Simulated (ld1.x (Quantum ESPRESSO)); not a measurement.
# As: generating and testing an ultrasoft potential

Do these settings give a usable potential? It is generated, then checked for transferability, scattering, ghosts and hardness.

The numbers are computed with ld1.x (Quantum ESPRESSO) 7.5 (PBE, scalar-relativistic, spin-unpolarised reference atom).

## 1. The design

Typed settings, in words:

| Property | Result |
| --- | --- |
| element | arsenic (As, Z = 33) |
| type | ultrasoft |
| frozen core | [Ar] |
| valence charge | 15 |
| reference configuration | 3d10 4s2 4p1 (charge +2) |
| partial waves | 4s (bound): rcut 1.30, rcutus 1.50 bohr; 4s channel at -1.5 Ry: rcut 1.30, rcutus 1.50 bohr; 4p (bound): rcut 1.50, rcutus 1.95 bohr; 4p channel at -1.35 Ry: rcut 1.50, rcutus 1.95 bohr; 3d (bound): rcut 0.75, rcutus 1.05 bohr; 3d channel at -3 Ry: rcut 0.75, rcutus 1.05 bohr |
| local potential | all-electron potential smoothed inside 1.05 bohr (lloc = -1) |
| core correction | not asked for |
| augmentation charge | PSQ, inside the norm-conserving radii |

The outer shells as boxes (Hund's rule for the drawing; the calculation is spin-unpolarised):

```
[Ar] core
3d [↑↓][↑↓][↑↓][↑↓][↑↓]
4s [↑↓]
4p [↑ ][  ][  ]
```

## 2. Generation

Contents of As.in:

```
 &input
   title='As', zed=33., rel=1, dft='PBE', iswitch=3,
   config='[Ar] 3d10 4s2 4p1',
   nld=3, rlderiv=2.15, eminld=-7.0, emaxld=5.0, deld=0.02
 /
 &inputp
   pseudotype=3, tm=.true., lloc=-1, rcloc=1.05,
   nlcc=.false.,
   which_augfun='PSQ', rmatch_augfun_nc=.true.,
   file_pseudopw='As.UPF', file_wfcaegen='ae.wfc', file_wfcncgen='nc.wfc', file_beta='beta', file_chi='chi', file_wfcusgen='us.wfc'
 /
6
4S  1  0   2.00   0.00  1.30  1.50  0.0
4S  1  0   0.00  -1.50  1.30  1.50  0.0
4P  2  1   1.00   0.00  1.50  1.95  0.0
4P  2  1   0.00  -1.35  1.50  1.95  0.0
3D  3  2  10.00   0.00  0.75  1.05  0.0
3D  3  2   0.00  -3.00  0.75  1.05  0.0
 &test
   configts(1)='3d10 4s2 4p1'
 /
```

On the command line:

```sh
$ ld1.x < As.in > As.out
```

The output, As.out (without the banner and most projector matrices):

```text
     Program LD1 v.7.5
     --------------------------- All-electron run ----------------------------

     As
     scalar relativistic calculation

     atomic number is 33.00
     dft =PBE   lsd =0 sic =0 latt =0  beta=0.20 tr2=1.0E-14
     Exchange-correlation= PBE
                           (   1   4   3   4   0   0   0)
     mesh =1209 r(mesh) =  99.83237 a.u. xmin = -7.00 dx = 0.01250
     1 Ry =  13.60569312 eV, c = 137.03599908

     n l     nl                  e(Ry)          e(Ha)          e(eV)
     1 0     1S 1( 2.00)      -862.9649      -431.4824    -11741.2351
     2 0     2S 1( 2.00)      -110.8521       -55.4261     -1508.2202
     2 1     2P 1( 6.00)       -97.3963       -48.6981     -1325.1437
     3 0     3S 1( 2.00)       -15.5570        -7.7785      -211.6632
     3 1     3P 1( 6.00)       -11.3946        -5.6973      -155.0309
     3 2     3D 1(10.00)        -4.5524        -2.2762       -61.9382
     4 0     4S 1( 2.00)        -2.4583        -1.2292       -33.4470
     4 1     4P 1( 1.00)        -1.6661        -0.8331       -22.6685

     final scf error:  2.3E-15 reached in  22 iterations

     Etot =   -4519.627442 Ry,   -2259.813721 Ha,  -61492.664003 eV

     Ekin =    4606.782096 Ry,    2303.391048 Ha,   62678.463489 eV
     Encl =  -10846.304000 Ry,   -5423.152000 Ha, -147571.483744 eV
     Eh   =    1885.989507 Ry,     942.994754 Ha,   25660.194466 eV
     Exc  =    -166.095045 Ry,     -83.047523 Ha,   -2259.838214 eV

     normalization and overlap integrals

     s(1S/1S) =  1.000000  <r> =   0.0455  <r2> =    0.0028  r(max) =   0.0296
     s(2S/2S) =  1.000000  <r> =   0.2027  <r2> =    0.0485  r(max) =   0.1701
     s(2P/2P) =  1.000000  <r> =   0.1772  <r2> =    0.0385  r(max) =   0.1358
     s(3S/3S) =  1.000000  <r> =   0.5982  <r2> =    0.4123  r(max) =   0.5239
     s(3P/3P) =  1.000000  <r> =   0.6169  <r2> =    0.4472  r(max) =   0.5239
     s(3D/3D) =  1.000000  <r> =   0.6752  <r2> =    0.5747  r(max) =   0.4740
     s(4S/4S) =  1.000000  <r> =   1.8077  <r2> =    3.7148  r(max) =   1.5738
     s(4P/4P) =  1.000000  <r> =   2.1460  <r2> =    5.2768  r(max) =   1.8285

     ------------------------ End of All-electron run ------------------------

     --------------------- Generating US pseudopotential ---------------------

      Generating local potential from pseudized AE potential:
      Matching radius rcloc =   1.0500

      Local pseudo, rcloc= 1.055 Estimated cut-off energy=    21.41 Ry
      Wfc-us  4S rcutus= 1.497  Estimated cut-off energy=    19.45 Ry
      Wfc-us  4S rcutus= 1.497  Estimated cut-off energy=    20.77 Ry
      Wfc-us  4P rcutus= 1.971  Estimated cut-off energy=    19.59 Ry
      Wfc-us  4P rcutus= 1.971  Estimated cut-off energy=    20.18 Ry
      Wfc-us  3D rcutus= 1.055  Estimated cut-off energy=   105.85 Ry
      Wfc-us  3D rcutus= 1.055  Estimated cut-off energy=   130.06 Ry

     Q pseudized with Bessel functions
     Expected ecutrho=     709.8499 due to l1=  2   l2=  2

     ------------------- End of pseudopotential generation -------------------

     [... the all-electron block is printed once more ...]


     Computing logarithmic derivative in   2.13777
     Computing logarithmic derivative in   2.13777
     Computing the partial wave expansion
     R is outside the sphere for l=    0 j= 0.00
     R is outside the sphere for l=    0 j= 0.00
     R is outside the sphere for l=    1 j= 0.00
     R is outside the sphere for l=    1 j= 0.00
     R is outside the sphere for l=    2 j= 0.00
     R is outside the sphere for l=    2 j= 0.00

     ---------------------- Testing the pseudopotential ----------------------

     As
     scalar relativistic calculation

     atomic number is 33.00   valence charge is 15.00
     dft =PBE   lsd =0 sic =0 latt =0  beta=0.20 tr2=1.0E-14
     mesh =1209 r(mesh) =  99.83237 xmin = -7.00 dx = 0.01250

     n l     nl             e AE (Ry)        e PS (Ry)    De AE-PS (Ry)
     3 2     3D   1(10.00)       -4.55237       -4.55239        0.00001
     1 0     4S   1( 2.00)       -2.45831       -2.45832        0.00001
     2 1     4P   1( 1.00)       -1.66610       -1.66611        0.00000

     eps = 1.6E-15  iter =  4

     Etot =   -4519.627442 Ry,   -2259.813721 Ha,  -61492.664003 eV
     Etotps =  -221.417536 Ry,    -110.708768 Ha,   -3012.539045 eV

     Ekin =      89.352152 Ry,      44.676076 Ha,    1215.697964 eV
     Encl =    -528.162531 Ry,    -264.081266 Ha,   -7186.017322 eV
     Ehrt =     176.719183 Ry,      88.359592 Ha,    2404.386975 eV
     Ecxc =     -24.551212 Ry,     -12.275606 Ha,    -334.036260 eV
     Epseu=      65.224872 Ry,      32.612436 Ha,     887.429597 eV

     ---------------------- End of pseudopotential test ----------------------
```

Wall time 3.4 s (1 thread of Intel Xeon Platinum 8559C, shared host). This counts the later configuration tests of the new file too.

Partial waves on a coarse radial grid (AE all-electron, PS pseudo):

```
r (bohr)    4s AE   4s PS
   0.098   0.1894  0.0340
   0.195   0.1511  0.0702
   0.292  -0.1732  0.1111
   0.390  -0.3781  0.1590
   0.488  -0.3933  0.2145
   0.585  -0.2780  0.2771
   0.682  -0.0988  0.3463
   0.780   0.0995  0.4213
   0.878   0.2873  0.4988
   0.975   0.4489  0.5750
   1.072   0.5809  0.6471
   1.170   0.6836  0.7125
   1.268   0.7576  0.7669
   1.365   0.8057  0.8074
   1.463   0.8326  0.8327
   1.560   0.8413  0.8413
   1.658   0.8353  0.8353
   1.755   0.8177  0.8177
   1.852   0.7911  0.7911
   1.950   0.7574  0.7574
   2.047   0.7192  0.7192
   2.145   0.6776  0.6776
   2.242   0.6346  0.6346
   2.340   0.5906  0.5906
   2.438   0.5468  0.5468
   2.535   0.5045  0.5045
```

## 3. Testing the new file in other configurations

Contents of As.test.in:

```
 &input
   title='As', zed=33., rel=1, dft='PBE', iswitch=2,
   config='[Ar] 3d10 4s2 4p1'
 /
 &test
   file_pseudo='As.UPF', nconf=8,
   configts(1)='3d10 4s2 4p1',
   configts(2)='3d10 4s2 4p3',
   configts(3)='3d10 4s2 4p2',
   configts(4)='3d10 4s2 4p0',
   configts(5)='3d9 4s2 4p3',
   configts(6)='3d10 4s0 4p5',
   configts(7)='3d10 4s2 4p2.5',
   configts(8)='3d10 4s2 4p3.3'
 /
```

On the command line:

```sh
$ ld1.x < As.test.in > As.test.out
```

As.test.out, the pseudopotential blocks, each with the warnings that came before it:

```text
     ---------------------- Testing the pseudopotential ----------------------

     As
     scalar relativistic calculation

     atomic number is 33.00   valence charge is 15.00
     dft =PBE   lsd =0 sic =0 latt =0  beta=0.20 tr2=1.0E-14
     mesh =1209 r(mesh) =  99.83237 xmin = -7.00 dx = 0.01250

     n l     nl             e AE (Ry)        e PS (Ry)    De AE-PS (Ry)
     3 2     3D   1(10.00)       -4.55237       -4.55239        0.00001
     1 0     4S   1( 2.00)       -2.45831       -2.45832        0.00001
     2 1     4P   1( 1.00)       -1.66610       -1.66611        0.00000

     eps = 1.6E-15  iter =  4

     Etot =   -4519.627442 Ry,   -2259.813721 Ha,  -61492.664003 eV
     Etotps =  -221.417536 Ry,    -110.708768 Ha,   -3012.539045 eV

     Ekin =      89.352152 Ry,      44.676076 Ha,    1215.697964 eV
     Encl =    -528.162531 Ry,    -264.081266 Ha,   -7186.017322 eV
     Ehrt =     176.719183 Ry,      88.359592 Ha,    2404.386975 eV
     Ecxc =     -24.551212 Ry,     -12.275606 Ha,    -334.036260 eV
     Epseu=      65.224872 Ry,      32.612436 Ha,     887.429597 eV

     ---------------------- End of pseudopotential test ----------------------

     ---------------------- Testing the pseudopotential ----------------------

     As
     [...]
     n l     nl             e AE (Ry)        e PS (Ry)    De AE-PS (Ry)
     3 2     3D   1(10.00)       -2.98741       -2.99168        0.00427
     1 0     4S   1( 2.00)       -1.06528       -1.06564        0.00036
     2 1     4P   1( 3.00)       -0.38182       -0.38191        0.00010

     eps = 9.4E-15  iter = 17

     Etot =   -4521.616832 Ry,   -2260.808416 Ha,  -61519.731037 eV
     Etotps =  -223.407517 Ry,    -111.703758 Ha,   -3039.614117 eV
     dEtot_ae =      -1.989390 Ry
     dEtot_ps =      -1.989981 Ry,   Delta E=       0.000591 Ry

     [...]
     ---------------------- End of pseudopotential test ----------------------

     ---------------------- Testing the pseudopotential ----------------------

     As
     [...]
     n l     nl             e AE (Ry)        e PS (Ry)    De AE-PS (Ry)
     3 2     3D   1(10.00)       -3.70427       -3.70703        0.00276
     1 0     4S   1( 2.00)       -1.71657       -1.71697        0.00041
     2 1     4P   1( 2.00)       -0.98044       -0.98063        0.00020

     eps = 6.7E-15  iter = 11

     Etot =   -4520.944389 Ry,   -2260.472195 Ha,  -61510.581986 eV
     Etotps =  -222.734827 Ry,    -111.367414 Ha,   -3030.461708 eV
     dEtot_ae =      -1.316947 Ry
     dEtot_ps =      -1.317291 Ry,   Delta E=       0.000344 Ry

     [...]
     ---------------------- End of pseudopotential test ----------------------

     ---------------------- Testing the pseudopotential ----------------------

     As
     [...]
     n l     nl             e AE (Ry)        e PS (Ry)    De AE-PS (Ry)
     3 2     3D   1(10.00)       -5.50623       -5.50163       -0.00460
     1 0     4S   1( 2.00)       -3.26556       -3.26354       -0.00202
     2 1     4P   1( 0.00)       -2.41608       -2.41448       -0.00160

     eps = 1.7E-15  iter =  7

     Etot =   -4517.591313 Ry,   -2258.795657 Ha,  -61464.961066 eV
     Etotps =  -219.381703 Ry,    -109.690852 Ha,   -2984.840133 eV
     dEtot_ae =       2.036128 Ry
     dEtot_ps =       2.035832 Ry,   Delta E=       0.000296 Ry

     [...]
     ---------------------- End of pseudopotential test ----------------------

     Warning: n=3, l=2 expected 0 nodes, found 1
     ---------------------- Testing the pseudopotential ----------------------

     As
     [...]
     n l     nl             e AE (Ry)        e PS (Ry)    De AE-PS (Ry)
     3 2     3D   1( 9.00)       -4.53032       -4.57912        0.04880  !
     1 0     4S   1( 2.00)       -1.92242       -1.93109        0.00866  !
     2 1     4P   1( 3.00)       -1.11857       -1.11739       -0.00118

     eps = 7.0E-15  iter = 13

     Etot =   -4517.880920 Ry,   -2258.940460 Ha,  -61468.901362 eV
     Etotps =  -219.645267 Ry,    -109.822633 Ha,   -2988.426098 eV
     dEtot_ae =       1.746522 Ry
     dEtot_ps =       1.772269 Ry,   Delta E=      -0.025747 Ry

     [...]
     ---------------------- End of pseudopotential test ----------------------

     ---------------------- Testing the pseudopotential ----------------------

     As
     [...]
     n l     nl             e AE (Ry)        e PS (Ry)    De AE-PS (Ry)
     3 2     3D   1(10.00)       -3.22368       -3.24446        0.02079  !
     1 0     4S   1( 0.00)       -1.18898       -1.18855       -0.00043
     2 1     4P   1( 5.00)       -0.47285       -0.47288        0.00003

     eps = 2.0E-15  iter = 18

     Etot =   -4520.216237 Ry,   -2260.108119 Ha,  -61500.674977 eV
     Etotps =  -222.006961 Ry,    -111.003481 Ha,   -3020.558589 eV
     dEtot_ae =      -0.588796 Ry
     dEtot_ps =      -0.589426 Ry,   Delta E=       0.000630 Ry

     [...]
     ---------------------- End of pseudopotential test ----------------------

     ---------------------- Testing the pseudopotential ----------------------

     As
     [...]
     n l     nl             e AE (Ry)        e PS (Ry)    De AE-PS (Ry)
     3 2     3D   1(10.00)       -3.32709       -3.33075        0.00365
     1 0     4S   1( 2.00)       -1.37738       -1.37779        0.00041
     2 1     4P   1( 2.50)       -0.66826       -0.66842        0.00016

     eps = 9.9E-15  iter = 15

     Etot =   -4521.355539 Ry,   -2260.677769 Ha,  -61516.175960 eV
     Etotps =  -223.146121 Ry,    -111.573061 Ha,   -3036.057646 eV
     dEtot_ae =      -1.728097 Ry
     dEtot_ps =      -1.728585 Ry,   Delta E=       0.000488 Ry

     [...]
     ---------------------- End of pseudopotential test ----------------------

     ---------------------- Testing the pseudopotential ----------------------

     As
     [...]
     n l     nl             e AE (Ry)        e PS (Ry)    De AE-PS (Ry)
     3 2     3D   1(10.00)       -2.80484       -2.80936        0.00452
     1 0     4S   1( 2.00)       -0.89417       -0.89449        0.00032
     2 1     4P   1( 3.30)       -0.22500       -0.22506        0.00006

     eps = 8.8E-15  iter = 13

     Etot =   -4521.707525 Ry,   -2260.853762 Ha,  -61520.964971 eV
     Etotps =  -223.498249 Ry,    -111.749124 Ha,   -3040.848584 eV
     dEtot_ae =      -2.080083 Ry
     dEtot_ps =      -2.080713 Ry,   Delta E=       0.000630 Ry

     [...]
     ---------------------- End of pseudopotential test ----------------------
```

Excitation and ionisation energies from 3d10 4s2 4p1, with the error of the potential. A star marks tests that logged a warning.

```tsv
valence configuration	charge	ΔE all-electron (eV)	error AE − PS (meV)
3d10 4s2 4p3	0	-27.067	+8.0
3d10 4s2 4p2	+1	-17.918	+4.7
3d10 4s2 4p0	+3	27.703	+4.0
3d9 4s2 4p3 *	+1	23.763	-350
3d10 4s0 4p5	0	-8.011	+8.6
3d10 4s2 4p2.5	+0.5	-23.512	+6.6
3d10 4s2 4p3.3	-0.3	-28.301	+8.6
```

## 4. Logarithmic derivatives

Taken from the files of the generation run. The phase is arctan(r·u′/u) with u = r·R, unwrapped, with energies in Ry. A pole is an energy at which the radial function vanishes at the test radius. The pseudo phase is shifted by a multiple of π to meet the all-electron one at the reference energy. Levels narrower than the energy grid can be missing from the poles. The last column is the largest difference on the grid between −1 and +1 Ry.

```tsv
channel	radius (bohr)	reference (Ry)	poles AE	poles PS	window around the reference with phases within 0.05 rad (Ry)	largest difference near zero (rad)
s	2.14	-2.46	-0.71	-6.57, -0.71	above -6.6	0.000
p	2.14	-1.67	0.76	0.75	below 3.5	0.001
d	2.14	-4.55	-4.51, 3.29	-4.51, 3.30	the whole range	0.000
```

Phases (rad) along the scan:

```
E (Ry)    p AE    p PS    d AE    d PS
 -7.00   1.351   1.351   1.371   1.371
 -6.48   1.337   1.336   1.360   1.360
 -5.96   1.319   1.319   1.346   1.346
 -5.44   1.298   1.297   1.326   1.326
 -4.92   1.270   1.269   1.276   1.276
 -4.40   1.231   1.231  -1.723  -1.723
 -3.88   1.176   1.175  -1.819  -1.819
 -3.36   1.087   1.086  -1.858  -1.858
 -2.84   0.922   0.921  -1.898  -1.898
 -2.32   0.544   0.544  -1.951  -1.951
 -1.80  -0.302  -0.302  -2.028  -2.028
 -1.28  -1.007  -1.007  -2.155  -2.155
 -0.76  -1.297  -1.297  -2.398  -2.398
 -0.24  -1.435  -1.436  -2.929  -2.929
  0.28  -1.518  -1.518  -3.719  -3.719
  0.80  -1.575  -1.576  -4.201  -4.201
  1.32  -1.621  -1.623  -4.425  -4.425
  1.84  -1.661  -1.665  -4.546  -4.546
  2.36  -1.701  -1.709  -4.622  -4.622
  2.88  -1.744  -1.761  -4.677  -4.677
  3.40  -1.795  -1.835  -4.721  -4.720
  3.92  -1.864  -1.976  -4.759  -4.758
  4.44  -1.968  -2.461  -4.795  -4.794
  4.96  -2.151  -4.121  -4.832  -4.831
```

## 5. Cutoff and ghost test in a Bessel basis

A separate test, outside the generator: the pseudo-atom's Hamiltonian at the reference potential is diagonalised in spherical Bessel functions j_l(qr) that vanish at 20 bohr, with q² up to the cutoff.

All-electron valence levels (Ry): 4s -2.4583, 4p -1.6661, 3d -4.5524. The lowest levels of each channel (Ry) by cutoff; the last column sums, over occupied levels, occupation times the distance from the level at 400 Ry. A positive value at high cutoff is not a bound level.

```
cutoff (Ry)     s #1     s #2     p #1     d #1     f #1  Σ f·Δε (mRy)
          8  -2.4308  -0.7803  -1.6567  -0.9059  -0.2999       36529.6
         18  -2.4574  -0.7844  -1.6659  -1.3518  -0.3007       32008.3
         30  -3.3835  -2.4576  -1.6661  -2.3536  -0.3008       21989.1
         50  -5.7731  -2.4583  -1.6661  -4.1002  -0.3008        4521.6
         80  -6.1273  -2.4583  -1.6661  -4.5314  -0.3008         210.2
        120  -6.1593  -2.4583  -1.6661  -4.5508  -0.3008          16.3
        140  -6.1603  -2.4583  -1.6661  -4.5517  -0.3008           7.4
        180  -6.1604  -2.4583  -1.6661  -4.5522  -0.3008           1.7
        230  -6.1604  -2.4583  -1.6661  -4.5523  -0.3008           0.7
        300  -6.1604  -2.4583  -1.6661  -4.5524  -0.3008           0.2
        400  -6.1604  -2.4583  -1.6661  -4.5524  -0.3008           0.0
```

The sum stays within 10 mRy from 140 Ry and within 1 mRy from 230 Ry. The sum leaves out empty levels, which can need more. Ghost test: ghost state, bound below the all-electron valence or empty levels of the same l: s at -83.8 eV.

## 6. Summary of results

| quantity | value |
| --- | --- |
| cutoffs for 10 and 1 mRy, occupied levels | 140 Ry and 230 Ry |
| bound ghosts | s at -83.82 eV |
| largest test error (AE − PS) | -350 meV, for 3d9 4s2 4p3 (this test logged a warning) |
| largest phase difference near zero energy, channels read | 0.001 rad |
| lowest eigenvalue of the overlap (Bessel basis) | 0.436 (s) |
| density cutoff estimated by the generator | 710 Ry |

**Reading.** A bound ghost (s) makes it unfit for use: electrons can fall into a state that the atom doesn't have. The worst unpolarised test, 3d9 4s2 4p3, is off by 350 meV on 23.8 eV; by total energies transferability rates as poor. It counts as very hard, with 140 Ry needed at the looser tolerance. The slowest occupied level is 3d: taken alone it needs 140 Ry to come within 1 mRy, against 30 Ry for 4s. Near zero energy the phases of the channels with partial waves agree within 0.001 rad. The pseudo curves have a pole with no partner nearby in the atom's: s at -6.57 Ry.
